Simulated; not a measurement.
# Sc2InNi2: a trial structure relaxed

Aim: relax a trial structure of Sc2InNi2 and see where it ends.

Program: an electronic-structure code. Level of theory: DFT PBE, scalar-relativistic, plane waves, PAW. These are calculated values, not measurements.

2 further runs of the same task are left out: 1 that didn't finish, 1 set aside as unsound or not needed.

### 1 The structure to begin with

The structure is hexagonal, space group P6/mmm (No. 191). Conventional cell: a = 4.672 Å, b = 4.672 Å, c = 4.656 Å, α = 90.00°, β = 90.00°, γ = 120.00°. Sc (site symmetry -6m2) is surrounded by 2 Ni at 2.33 Å. Around In (site symmetry 6/mmm) lie 6 Ni at 2.70 Å. Ni (site symmetry -6m2) has 2 Sc at 2.33 Å as nearest neighbours.

As a file:

```cif
data_structure
_symmetry_space_group_name_H-M 'P 1'
_symmetry_Int_Tables_number 1
_cell_length_a 4.6724
_cell_length_b 4.6724
_cell_length_c 4.6559
_cell_angle_alpha 90.000
_cell_angle_beta 90.000
_cell_angle_gamma 120.000
_cell_volume 88.03
loop_
_atom_site_label
_atom_site_type_symbol
_atom_site_fract_x
_atom_site_fract_y
_atom_site_fract_z
_atom_site_occupancy
Sc1 Sc 0.33333 0.66667 0.50000 1
Sc2 Sc 0.66667 0.33333 0.50000 1
In1 In 0.00000 0.00000 0.00000 1
Ni1 Ni 0.33333 0.66667 0.00000 1
Ni2 Ni 0.66667 0.33333 0.00000 1
```

Recipe of the guess: random cell by space group and Wyckoff sites (P6/mmm, No. 191). Lengths come from tabulated atomic sizes and are only a guess.

### 2 The guess as it stands, on a coarse mesh

input.yaml reads:

```yaml
crystal:
  lattice:
    - [4.67239527, 0.0, 0.0]
    - [-2.33619764, 4.046413, 0.0]
    - [0.0, 0.0, 4.65586515]
  atoms:
    - { symbol: Sc, position: [0.33333333, 0.66666667, 0.5] }
    - { symbol: Sc, position: [0.66666667, 0.33333333, 0.5] }
    - { symbol: In, position: [0.0, 0.0, 0.0] }
    - { symbol: Ni, position: [0.33333333, 0.66666667, 0.0], spin: -2.0 }
    - { symbol: Ni, position: [0.66666667, 0.33333333, 0.0], spin: -2.0 }
basis:
  ecutwfc: 420
kpoints:
  mp_grid: { grid: [6, 6, 4] }
hamiltonian:
  xc: pbe
scf:
  occupations: { method: gaussian, width: 0.1 }
  lower_state_search: "off"
output:
  forces: true
  stress: true
  eigenvalues: true
  populations: true
magnetization:
  spin_polarized: true
```

Command:

```console
> dft run input.yaml --threads 1 --pin off --max-ram 2560MiB --backend cpu --events-out ev --progress --plain --runs-dir out
```

Standard output, shortened:

```text
Warning: RAYON_NUM_THREADS=1 ignored (pool sized by the plan → 1); use --threads N
[...]
Pseudopotentials: kind: paw
Pseudopotential: Sc, paw, valence charge 11, recommended cutoff 420 eV (normal), Sc.paw
Pseudopotential: In, paw, valence charge 13, recommended cutoff 420 eV (normal), In.paw
Pseudopotential: Ni, paw, valence charge 18, recommended cutoff 420 eV (normal), Ni.paw
Functional definition: PBE
[...]
Crystal: 5 atoms, lattice volume = 88.026 Å³
Basis set: ecut = 420 eV, 1677 PW (Γ), exchange–correlation on 64×64×64 points (8 copies of the dense FFT grid, shifted against one another)
Bands: 45, of which v1, the nominal top of the filled ones, is band 36 counted from 1 (35 counted from 0)
Symmetry: 24 space group operations
Space group: P6/mmm (ITA 191), of the structure as read, at distance tolerance 4.4e-5 Å
Magnetic group: BNS 191.233 (UNI 1463), of the structure as read, at distance tolerance 4.4e-5 Å
k-points: 21 of 144
[...]
Starting moments: Σ|m| = 4 μB on 2 of 5 sites
[...]
SCF iter   1: F=—  HF=-21549.458241 eV  |F-HF|=—  |Δ(HF+E_count)|=         —  Δρ=1.95e-1 (↑1.95e-1 ↓5.00e-2)  dr2=2.29e1  dr2_m=1.16e1  M=-0.382 μB ∫|m|=0.712 μB  β_m=0.30  ethr=3.10e-3  ⟨swp⟩=5.6  Hψ=6389  notcnv=0
[...]
spin=Collinear: Kerker preconditioning applied to the charge; magnetization (m = ρ↑ − ρ↓) channel mixes plain (no charge-response kernel on spin).
[...]
WARN: the starting moments were not kept: the SCF closed with an absolute magnetisation of 8.8e-6 μB, where they sum to 4 μB in size (2 sites). That is at most 0.1 of that sum. Measured as dr2_m measures the in/out step, that magnetisation stands 1.5e-11 eV from none, at or under the [...]
SCF converged after 18 iterations
Magnetization: 0.0000 μB (35.5000 up, 35.5000 down)
Absolute magnetization: 0.0000 μB (∫|ρ↑−ρ↓|, with the PAW one-centre terms)
Spin contamination: 0.0000 ħ² per cell (⟨S²⟩ above its minimum at these occupations)
Per-site moments (μB) at R_I (Å): [(-1.0376272827883171e-6, 0.9602721871875002), (-1.0376272830959589e-6, 0.9602721871875002), (1.7583960026095137e-7, 1.1127635750470597), (1.5782568198327646e-6, 0.9602721871875002), (1.5782568197077015e-6, 0.9602721871875002)]
Free energy (F): -21547.830160 eV
[...]
E sigma→0 (E₀):  -21547.824544 eV
Entropy (-TS):   -0.011233 eV (-2.247 meV/atom)
Fermi energy:    13.044045 eV
[...]
--- Forces (eV/Å), atoms counted from 1 ---
  atom   1  Sc     0.00000000     0.00000000     0.00000000
  atom   2  Sc    -0.00000000    -0.00000000     0.00000000
  atom   3  In    -0.00000000     0.00000000     0.00000000
  atom   4  Ni     0.00000000     0.00000000     0.00000000
  atom   5  Ni    -0.00000000    -0.00000000     0.00000000
[...]
--- Stress (GPa, compression-positive) ---
        3.523980       0.000000       0.000000
        0.000000       3.523980       0.000000
        0.000000       0.000000       7.162724
  P = ⅓ Tr σ = 4.7369 GPa (47.369 kbar)
--- Band table (eV; the first three rows and the last of 42) ---
[...]
--- Löwdin populations: 5 sites ---
  site symbol       q [e]    m [muB]
     0     Sc     10.7378    -0.0000
     1     Sc     10.7378    -0.0000
     2     In     13.8318     0.0000
     3     Ni     17.6306     0.0000
     4     Ni     17.6306     0.0000
  spilling = 0.006077 (of n_electrons = 71.000000)
```

Run time: 23 s. Hardware: 1 thread of Arm Neoverse V1, shared host; peak memory 0.45 GiB.

Per atom:

| atom | Löwdin electrons |
| --- | --- |
| Sc1 | 10.74 |
| Sc2 | 10.74 |
| In3 | 13.83 |
| Ni4 | 17.63 |
| Ni5 | 17.63 |

The Löwdin counts miss 0.43 of the 71 electrons, which the atomic orbitals do not span, so they are no charges.

From the probe: pressure 4.7 GPa, largest force 0.00 eV/Å, gap on this mesh none (metal). A guess like this is first relaxed loosely on the coarse mesh.

### 3 A loose first relaxation

Edit input.yaml of step 2 so:

```diff
@@ -27 +27,6 @@
   spin_polarized: true
+relax:
+  adjacent_minimum: "off"
+  f_tol: 0.04
+  max_steps: 70
+  cell: { stress_tol: 0.4 }
```

Command:

```console
> dft run input.yaml --threads 1 --pin off --max-ram 2560MiB --backend cpu --events-out ev --progress --plain --runs-dir out
```

Standard output:

```text
Warning: RAYON_NUM_THREADS=1 ignored (pool sized by the plan → 1); use --threads N
Engine: dft, aarch64-unknown-linux-gnu
[... 5 set-up lines as earlier in the session ...]
  parameter kappa = 0.804
  parameter beta = 0.06672455060314922
  exchange = pbe_x(kappa = kappa, mu = beta*pi^2/3)
  correlation = pbe_c(beta = beta)
Crystal: 5 atoms, lattice volume = 88.026 Å³
Basis set: ecut = 420 eV, 1677 PW (Γ), exchange–correlation on 64×64×64 points (8 copies of the dense FFT grid, shifted against one another)
Bands: 45, of which v1, the nominal top of the filled ones, is band 36 counted from 1 (35 counted from 0)
[... 2 set-up lines as earlier in the session ...]
Magnetic group: BNS 191.233 (UNI 1463), of the structure as read, at distance tolerance 4.4e-5 Å
k-points: 21 of 144
Non-local potential: Sc, projectors of the file, l = 0: 3, l = 1: 2, l = 2: 3, l = 3: 1
Non-local potential: In, projectors of the file, l = 0: 2, l = 1: 2, l = 2: 2, l = 3: 2
Non-local potential: Ni, projectors of the file, l = 0: 3, l = 1: 2, l = 2: 3, l = 3: 1
PAW form: soft (Blöchl's): semilocal exchange-correlation on the pseudo side does not see the compensation charge
PAW one-centre angular grid: Sc, 590 points (default); XC on 64 Gauss nodes
PAW one-centre angular grid: In, 590 points (default); XC on 64 Gauss nodes
PAW one-centre angular grid: Ni, 590 points (default); XC on 64 Gauss nodes
Initial density: superposition of atomic densities (chi_scale 0.1, normalization cell)
Starting moments: Σ|m| = 4 μB on 2 of 5 sites
Initial wavefunctions: pseudopotential atomic-orbital guess
Functional: x = pbe(κ = 0.804, μ = 0.2195149727645171), c = pbe(β = 0.06672455060314922)
SCF iter   1: F=—  HF=-21549.458232 eV  |F-HF|=—  |Δ(HF+E_count)|=         —  Δρ=1.95e-1 (↑1.95e-1 ↓5.00e-2)  dr2=2.29e1  dr2_m=1.16e1  M=-0.382 μB ∫|m|=0.712 μB  β_m=0.30  ethr=3.10e-3  ⟨swp⟩=5.6  Hψ=6389  notcnv=0
preconditioner: auto → Kerker (q_TF=auto, 2.632 Å⁻¹)  [metal: Δε(μ)=0.016 eV  Ē_g=13.067 eV  σ=0.100 eV  W_gap=0.09  n_scr=20 (ndim 8)  ℏωp=28.3 eV  f_vac=0.000  D(μ)=5.08/eV (n_scr^D=58)]
spin=Collinear: Kerker preconditioning applied to the charge; magnetization (m = ρ↑ − ρ↓) channel mixes plain (no charge-response kernel on spin).
SCF iter   2: F=—  HF=-21547.680598 eV  |F-HF|=—  |Δ(HF+E_count)|=    1.78e0  Δρ=1.30e-1 (↑5.86e-2 ↓1.30e-1)  dr2=4.22e0  dr2_m=6.76e0  M=-0.756 μB ∫|m|=1.770 μB  β_m=0.30  ethr=3.10e-3  ⟨swp⟩=3.1  Hψ=4144  notcnv=0  defer=138
SCF iter   3: F=—  HF=-21547.206878 eV  |F-HF|=—  |Δ(HF+E_count)|=   4.74e-1  Δρ=1.29e-1 (↑1.29e-1 ↓9.01e-2)  dr2=3.42e0  dr2_m=9.59e0  M=-0.346 μB ∫|m|=1.307 μB  β_m=0.30  ethr=3.10e-3  ⟨swp⟩=2.3  Hψ=3062  notcnv=0  defer=118
SCF iter   4: F=—  HF=-21547.373878 eV  |F-HF|=—  |Δ(HF+E_count)|=   1.67e-1  Δρ=1.30e-1 (↑5.01e-2 ↓1.30e-1)  dr2=2.41e1  dr2_m=2.35e0  M=-1.990 μB ∫|m|=2.804 μB  β_m=0.30  ethr=3.10e-3  ⟨swp⟩=3.3  Hψ=3191  notcnv=0  defer=121
SCF iter   5: F=—  HF=-21546.579787 eV  |F-HF|=—  |Δ(HF+E_count)|=   7.94e-1  Δρ=1.01e-1 (↑9.66e-2 ↓1.01e-1)  dr2=5.27e-2  dr2_m=7.89e0  M=-0.429 μB ∫|m|=1.809 μB  β_m=0.30  ethr=3.10e-3  ⟨swp⟩=2.2  Hψ=2689  notcnv=0  defer=103
SCF iter   6: F=—  HF=-21547.062114 eV  |F-HF|=—  |Δ(HF+E_count)|=   4.82e-1  Δρ=8.50e-2 (↑8.50e-2 ↓7.53e-2)  dr2=1.44e-1  dr2_m=5.17e0  M=-0.257 μB ∫|m|=1.468 μB  β_m=0.30  ethr=7.43e-5  ⟨swp⟩=2.0  Hψ=2846  notcnv=0  defer=103
Mixer restart at iter 6: flushing history
spin-set hold released at iteration 6 (the charge has settled, or the pull on large starting moments outlasts its swing): the magnetisation degrees of freedom join the quasi-Newton model from the next iteration; the mixer history was flushed
SCF iter   7: F=—  HF=-21547.352613 eV  |F-HF|=—  |Δ(HF+E_count)|=   2.90e-1  Δρ=6.56e-2 (↑5.52e-2 ↓6.56e-2)  dr2=7.14e-2  dr2_m=2.94e0  M=-0.240 μB ∫|m|=1.306 μB  β_m=0.65  ethr=7.43e-5  ⟨swp⟩=2.1  Hψ=3098  notcnv=0  defer=103
SCF iter   8: F=—  HF=-21549.293333 eV  |F-HF|=—  |Δ(HF+E_count)|=    1.94e0  Δρ=9.45e-2 (↑9.45e-2 ↓4.94e-2)  dr2=1.38e1  dr2_m=4.22e-1  M=0.118 μB ∫|m|=0.436 μB  β_m=0.36  ethr=7.43e-5  ⟨swp⟩=3.6  Hψ=4737  notcnv=0  defer=119  recentre
SCF iter   9: F=—  HF=-21547.787203 eV  |F-HF|=—  |Δ(HF+E_count)|=    1.51e0  Δρ=2.02e-2 (↑2.02e-2 ↓1.46e-2)  dr2=4.79e-2  dr2_m=2.43e-1  M=-0.030 μB ∫|m|=0.505 μB  β_m=0.72  ethr=7.43e-5  ⟨swp⟩=3.5  Hψ=4929  notcnv=0  defer=129
SCF iter  10: F=—  HF=-21547.828227 eV  |F-HF|=—  |Δ(HF+E_count)|=   4.10e-2  Δρ=4.37e-3 (↑4.37e-3 ↓1.30e-3)  dr2=1.58e-2  dr2_m=4.21e-3  M=0.031 μB ∫|m|=0.143 μB  β_m=0.79  ethr=6.74e-5  ⟨swp⟩=2.1  Hψ=2997  notcnv=0  defer=118
SCF iter  11: F=—  HF=-21547.830241 eV  |F-HF|=—  |Δ(HF+E_count)|=   2.01e-3  Δρ=1.86e-3 (↑1.24e-3 ↓1.86e-3)  dr2=6.07e-3  dr2_m=2.33e-4  M=0.013 μB ∫|m|=0.046 μB  β_m=0.88  ethr=2.23e-5  ⟨swp⟩=2.0  Hψ=2300  notcnv=0  defer=118
SCF iter  12: F=—  HF=-21547.830139 eV  |F-HF|=—  |Δ(HF+E_count)|=   1.02e-4  Δρ=4.26e-4 (↑2.92e-4 ↓4.26e-4)  dr2=2.53e-4  dr2_m=2.63e-5  M=0.006 μB ∫|m|=0.016 μB  β_m=0.88  ethr=8.54e-6  ⟨swp⟩=1.5  Hψ=1935  notcnv=0  defer=118
SCF iter  13: F=—  HF=-21547.830168 eV  |F-HF|=—  |Δ(HF+E_count)|=   2.82e-5  Δρ=3.06e-4 (↑2.17e-4 ↓3.06e-4)  dr2=2.39e-4  dr2_m=4.37e-6  M=0.002 μB ∫|m|=0.004 μB  β_m=0.94  ethr=3.56e-7  ⟨swp⟩=2.0  Hψ=2353  notcnv=0  defer=118
SCF iter  14: F=—  HF=-21547.830154 eV  |F-HF|=—  |Δ(HF+E_count)|=   1.38e-5  Δρ=8.01e-5 (↑4.07e-5 ↓8.01e-5)  dr2=8.51e-6  dr2_m=1.15e-6  M=0.001 μB ∫|m|=0.002 μB  β_m=0.73  ethr=3.36e-7  ⟨swp⟩=1.3  Hψ=1805  notcnv=0  defer=118
SCF iter  15: F=—  HF=-21547.830161 eV  |F-HF|=—  |Δ(HF+E_count)|=   6.87e-6  Δρ=1.89e-5 (↑1.89e-5 ↓1.83e-5)  dr2=1.28e-6  dr2_m=7.99e-8  M=0.000 μB ∫|m|=0.001 μB  β_m=0.86  ethr=1.20e-8  ⟨swp⟩=2.0  Hψ=2355  notcnv=0  defer=118
SCF iter  16: F=—  HF=-21547.830160 eV  |F-HF|=—  |Δ(HF+E_count)|=   8.09e-8  Δρ=8.39e-6 (↑4.43e-6 ↓8.39e-6)  dr2=1.90e-7  dr2_m=9.66e-9  M=0.000 μB ∫|m|=0.000 μB  β_m=0.93  ethr=1.80e-9  ⟨swp⟩=2.1  Hψ=2226  notcnv=0  defer=118
iter 17 did not close the SCF: its close was put off for a magnetic moment that had not settled (scf_convergence_deferred on its scf_iter line)
SCF iter  17: F=-21547.830160 eV  HF=-21547.830160 eV  |F-HF|=2.49e-8  |Δ(HF+E_count)|=   2.22e-8  Δρ=3.85e-6 (↑3.85e-6 ↓2.68e-6)  dr2=4.28e-8  dr2_m=9.32e-10  M=0.000 μB ∫|m|=0.000 μB  β_m=0.94  ethr=1.41e-10  ⟨swp⟩=9.5  Hψ=7323  notcnv=0
SCF iter  18: F=-21547.830160 eV  HF=-21547.830160 eV  |F-HF|=6.62e-10  |Δ(HF+E_count)|=   6.23e-9  Δρ=5.57e-7 (↑5.57e-7 ↓5.03e-7)  dr2=1.66e-9  dr2_m=5.04e-11  M=0.000 μB ∫|m|=0.000 μB  ethr=6.02e-11  ⟨swp⟩=1.9  Hψ=4950  notcnv=0
WARN: the starting moments were not kept: the SCF closed with an absolute magnetisation of 8.9e-6 μB, where they sum to 4 μB in size (2 sites). That is at most 0.1 of that sum. Measured as dr2_m measures the in/out step, that magnetisation stands 1.5e-11 eV from none, at or under the dr2_threshold of 1.0e-7 eV: it is no larger than a step whose dr2_m would equal this threshold. The system may hold no moment; this SCF shows only that its start led to no more than that. To try another start: raise the starting moments (crystal.atoms[].spin, magnetization.per_species, magnetization.initial_magnetization, or on a non-collinear deck that types none of these the spinor_matrix: blocks that start its atoms; where the total moment is fixed, keep their sum and leave initial_magnetization as it is; typed ones take the place of any that the run laid by itself, positive ones on a crystal's lanthanoids without a Hubbard term where scf.initial_density.shell_occupations: [] is typed) or, if the notice of its spin-set hold's release reads "site moments contracting" or "site moments show no strong build", lengthen the hold (scf.mixing.spin_hold: { on: { confirm: 4 } }). Each may lead to a state that holds a moment. A second SCF, from the converged charge density, with the starting moments and any scf.initial_density.shell_occupations laid on it anew, would have followed, and was not run: the deck does not ask for one (magnetization.retry_lost_moments is false, the default). To let it run, set magnetization.retry_lost_moments: true and run the deck again, where that key's refused combinations let it; where memory then withholds it, that run's warning says so.
SCF 1 converged in 18 iterations: F = -21547.830160 eV  dr2 = 1.66e-9
relax step   1: F+E_penalty+E_count = -21547.83016045 eV  Δ(F+E_penalty+E_count) = +0.000e0 eV  max|allowed force component| = 1.133e-16 eV/Å  Δτ_max = 0.0000 Å  P = +4.737 GPa  Ω = 88.026 Å³  (18 SCF iters, dr2 threshold 1.00e-7 eV, accepted)
[... 18 lines left out ...]
relax step   2: F+E_penalty+E_count = -21547.89471059 eV  Δ(F+E_penalty+E_count) = -6.455e-2 eV  max|allowed force component| = 1.443e-16 eV/Å  Δτ_max = 0.0000 Å  P = +0.664 GPa  Ω = 92.253 Å³  energy of the carried Pulay correction = -1.280e-3 eV  (8 SCF iters, dr2 threshold 5.00e-7 eV, accepted)
[... 15 lines left out ...]
relax step   3: F+E_penalty+E_count = -21547.90494271 eV  Δ(F+E_penalty+E_count) = -1.023e-2 eV  max|allowed force component| = 9.437e-17 eV/Å  Δτ_max = 0.0000 Å  P = +0.100 GPa  Ω = 92.800 Å³  energy of the carried Pulay correction = -1.434e-3 eV  (9 SCF iters, dr2 threshold 5.00e-7 eV, accepted)
[... 17 lines left out ...]
relax step   4: F+E_penalty+E_count = -21547.90679678 eV  Δ(F+E_penalty+E_count) = -1.854e-3 eV  max|allowed force component| = 8.512e-17 eV/Å  Δτ_max = 0.0000 Å  P = +0.008 GPa  Ω = 92.841 Å³  energy of the carried Pulay correction = -1.441e-3 eV  (8 SCF iters, dr2 threshold 5.00e-7 eV, accepted)
[... 14 lines left out ...]
relax step   5: F+E_penalty+E_count = -21547.90805888 eV  Δ(F+E_penalty+E_count) = -1.262e-3 eV  max|allowed force component| = 5.644e-17 eV/Å  Δτ_max = 0.0000 Å  P = -0.001 GPa  Ω = 92.841 Å³  stress off target by 3.15e-3 GPa  SCF on the basis re-selected at this cell (its energy is not comparable with the rows above)  (7 SCF iters)
basis re-selected at this cell: Δ(F+E_penalty+E_count) = -1.262e-3 eV, ΔP = -0.009 GPa vs the last step (what re-selecting the basis moved, of the pressure what is left beyond the Pulay correction that the steps carried, after the strain that the cell walked since its last selection, with what the two solves' SCF thresholds leave and, on support functions, any second-order correction that the steps lacked; it is no measure of the basis error at this ecutwfc). The dense FFT grid was sized anew with the basis: this SCF ran on 32×32×36 points, the steps before it on 32×32×32, so part of this shift can come from that change (see relax.cell in the input reference). This SCF's stress stands 3.15e-3 GPa from its target on what of the cell is left free (relax.cell.stress_tol is 4.00e-1 GPa) and its largest allowed force component is 5.64e-17 eV/Å (relax.f_tol is 4.00e-2 eV/Å): within both
SCF converged after 7 iterations
Magnetization: 0.0000 μB (35.5000 up, 35.5000 down)
Absolute magnetization: 0.0000 μB (∫|ρ↑−ρ↓|, with the PAW one-centre terms)
Spin contamination: 0.0000 ħ² per cell (⟨S²⟩ above its minimum at these occupations)
Per-site moments (μB) at R_I (Å): [(1.4450830543464305e-7, 0.9875780924637577), (1.4450830558798458e-7, 0.9875780924637577), (-7.811988909958446e-9, 1.12688089845451), (-2.4878480308992095e-7, 0.9875780924637577), (-2.487848029810228e-7, 0.9875780924637577)]
Free energy (F): -21547.908059 eV
Harris-Foulkes:  -21547.908059 eV  (|F-HF|=5.89e-10)
Internal energy: -21547.897377 eV  (E = F + TS)
E sigma→0 (E₀):  -21547.902718 eV
Entropy (-TS):   -0.010682 eV (-2.136 meV/atom)
Fermi energy:    12.207482 eV
--- Per-component energies (eV) ---
  E_band       = -1056.216177
  E_kinetic    = 1338.937421
  E_local      = -12288.060358  (includes V_loc(G=0)·N_el)
  E_nonlocal   = 1820.135680
  E_hartree    = 5130.152429
  E_xc         = -592.698417
  E_vxc        = -575.362617  (∫ρ·V_xc dr)
  E_paw        = -9339.712534  (= ΣΔE_a)
  E_vpaw       = -1612.175014  (= ΣTr[D̂ρ^β])
  E_aug_tail   = 0.001084  (compensation charges beyond the density's cutoff)
  E_ewald      = -7616.652683
  E_smearing   = -0.010682  (= −TS)
  E_closure    = 0.000000  (closes the sum)
  Σ components = -21547.908059   (vs F -21547.908059, Δ=0.00e0)
--- Forces (eV/Å), atoms counted from 1 ---
  atom   1  Sc     0.00000000    -0.00000000    -0.00000000
  atom   2  Sc    -0.00000000     0.00000000     0.00000000
  atom   3  In     0.00000000     0.00000000    -0.00000000
  atom   4  Ni     0.00000000     0.00000000    -0.00000000
  atom   5  Ni    -0.00000000     0.00000000     0.00000000
  max |Σ_I F_I| component: 1.85e-17 eV/Å
--- Stress (GPa, compression-positive) ---
       -0.003154      -0.000000       0.000000
       -0.000000      -0.003154       0.000000
        0.000000       0.000000       0.003127
  P = ⅓ Tr σ = -0.0011 GPa (-0.011 kbar)
--- Band table (eV; the first three rows and the last of 42) ---
  k-point 0 ↑: bands = ["-90.9255", "-90.9211", "-51.6750", "-51.6699", "-51.1884", "-51.1884", "-51.1609", "-51.1609", "-37.4415", "-37.2172", "-16.3750", "-16.3750", "-16.1251", "-15.9326", "-15.7204", "-15.7204", "-2.0326", "-1.9610", "-1.9610", "-1.9609", "-1.9609", "4.1874", "9.1175", "9.3778", "9.3778", "9.4172", "9.6286", "9.6286", "10.3484", "10.3484", "10.3815", "10.3815", "10.9371", "11.5177", "12.8204", "12.8204", "13.1804", "13.1804", "13.8390", "13.8390", "14.3317", "14.4657", "15.2155", "15.2155", "15.7294"]
[... 3 lines left out ...]
--- Relaxed structure (4 steps of the walk, 4 accepted, 1 SCFs on fresh bases) ---
  F+E_penalty+E_count = -21547.90805888 eV   max|allowed force component| = 5.644e-17 eV/Å   (the final SCF, on the basis selected at the relaxed cell)
  cell:  # Å, volume = 92.8405 Å³
    - [4.731672655035336, 2.923374654085146e-9, 0.0]
    - [-2.3658363300493845, 4.097748720191077, 0.0]
    - [0.0, 0.0, 4.788257418006099]
  atoms:
    - { symbol: Sc, position: [0.3333333333333333, 0.6666666666666666, 0.5000000000000001] }
    - { symbol: Sc, position: [0.6666666666666667, 0.33333333333333337, 0.5000000000000001] }
    - { symbol: In, position: [-3.4036711915597603e-34, -1.174034184801031e-34, 0.0] }
    - { symbol: Ni, position: [0.3333333333333333, 0.6666666666666666, 0.0] }
    - { symbol: Ni, position: [0.6666666666666667, 0.33333333333333337, 0.0] }
--- Löwdin populations: 5 sites ---
  site symbol       q [e]    m [muB]
     0     Sc     10.7131     0.0000
     1     Sc     10.7131     0.0000
     2     In     13.8472    -0.0000
     3     Ni     17.6415    -0.0000
     4     Ni     17.6415    -0.0000
  spilling = 0.006247 (of n_electrons = 71.000000)
```

Run time: 75 s. Hardware: 1 thread of Arm Neoverse V1, shared host; peak memory 0.48 GiB.

Relaxation path:

| step | E - E(step 1) (eV/cell) | largest force component (eV/Å) | pressure (GPa) | volume (Å³) |
| --- | --- | --- | --- | --- |
| 1 | 0.0000 | 0.0000 | 4.74 | 88.03 |
| 2 | -0.0646 | 0.0000 | 0.66 | 92.25 |
| 3 | -0.0748 | 0.0000 | 0.10 | 92.80 |
| 4 | -0.0766 | 0.0000 | 0.01 | 92.84 |
| 5 | -0.0779 | 0.0000 | 0.00 | 92.84 |

Step 1 is the start. Step 5 repeats the geometry before it on a plane-wave basis chosen anew for that cell, so its energy need not be comparable with the rows above.

|  | before | after | change |
| --- | --- | --- | --- |
| a (Å) | 4.672 | 4.732 | +1.3 % |
| b (Å) | 4.672 | 4.732 | +1.3 % |
| c (Å) | 4.656 | 4.788 | +2.8 % |
| volume (Å³/atom) | 17.61 | 18.57 | +5.5 % |
| shortest distance (Å) | 2.328 | 2.394 | +2.8 % |
| space group (0.01 Å) | P6/mmm | P6/mmm | same |

The run keeps the 24 symmetry operations of the start, so it could not have lowered the symmetry.

Per atom:

| atom | Löwdin electrons |
| --- | --- |
| Sc1 | 10.71 |
| Sc2 | 10.71 |
| In3 | 13.85 |
| Ni4 | 17.64 |
| Ni5 | 17.64 |

The Löwdin counts miss 0.44 of the 71 electrons, which the atomic orbitals do not span, so they are no charges.

(Part 1 of 2 ends here.)
